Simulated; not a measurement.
# Ag: the cost of one run

Program: an electronic-structure code. Level of theory: DFT PBEsol, scalar-relativistic, plane waves, PAW. These are calculated values, not measurements.

3 further runs of the same task are left out: 3 set aside as unsound or not needed.

## (1) The structure to begin with

The structure is cubic, space group Im-3m (No. 229). Conventional cell: a = 3.225 Å, b = 3.225 Å, c = 3.225 Å, α = 90.00°, β = 90.00°, γ = 90.00°. Ag (site symmetry m-3m) has 8 Ag at 2.79 Å in its first shell of neighbours.

Coordinates:

```
Ag
1.0
    -1.61256    1.61256    1.61256
     1.61256   -1.61256    1.61256
     1.61256    1.61256   -1.61256
Ag
1
Direct
  0.00000 0.00000 0.00000
```

It goes back to an entry of the Materials Project, which need not be the stable form.

It is the result of an earlier relaxation at this level (volume 16.77 Å³/atom; gap on the mesh: none (metal)).

The other end member, Na, comes from an earlier run at this level (1 atoms, E(σ→0) -1475.8688 eV, gap none (metal)).

## (2) The supercell

All compositions use one supercell of 8 atoms, with rows 0 0 -2; 0 -2 0; -2 0 0 in vectors of the cell above. It holds 8 Ag sites. Each start interpolates cell and positions linearly between the end members.

## (3) End member Ag in the supercell

Input file input.yaml:

```yaml
crystal:
  lattice:
    - [-3.225114655, -3.225114655, 3.225114655]
    - [-3.225114655, 3.225114655, -3.225114655]
    - [3.225114655, -3.225114655, -3.225114655]
  atoms:
    - { symbol: Ag, position: [0.5, 0.5, 0.5] }
    - { symbol: Ag, position: [0.0, 0.5, 0.5] }
    - { symbol: Ag, position: [0.5, 0.0, 0.5] }
    - { symbol: Ag, position: [0.0, 0.0, 0.5] }
    - { symbol: Ag, position: [0.5, 0.5, 0.0] }
    - { symbol: Ag, position: [0.0, 0.5, 0.0] }
    - { symbol: Ag, position: [0.5, 0.0, 0.0] }
    - { symbol: Ag, position: [0.0, 0.0, 0.0] }
basis:
  ecutwfc: 420
kpoints:
  mp_grid: { grid: [8, 8, 8] }
hamiltonian:
  xc: pbesol
scf:
  occupations: { method: gaussian, width: 0.1 }
output:
  forces: true
  stress: true
  eigenvalues: true
relax:
  adjacent_minimum: "off"
  f_tol: 0.015
  max_steps: 60
  cell: { stress_tol: 0.15 }
```

Command:

```sh
dft run input.yaml --threads 1 --pin off --max-ram 2560MiB --backend cpu --events-out ev --progress --plain --runs-dir out
```

What time and memory should one allow on 1 thread of Intel Xeon Platinum 8375C at 2.90GHz (Ice Lake), shared host?

About 29 s, with a peak of 0.61 GiB.
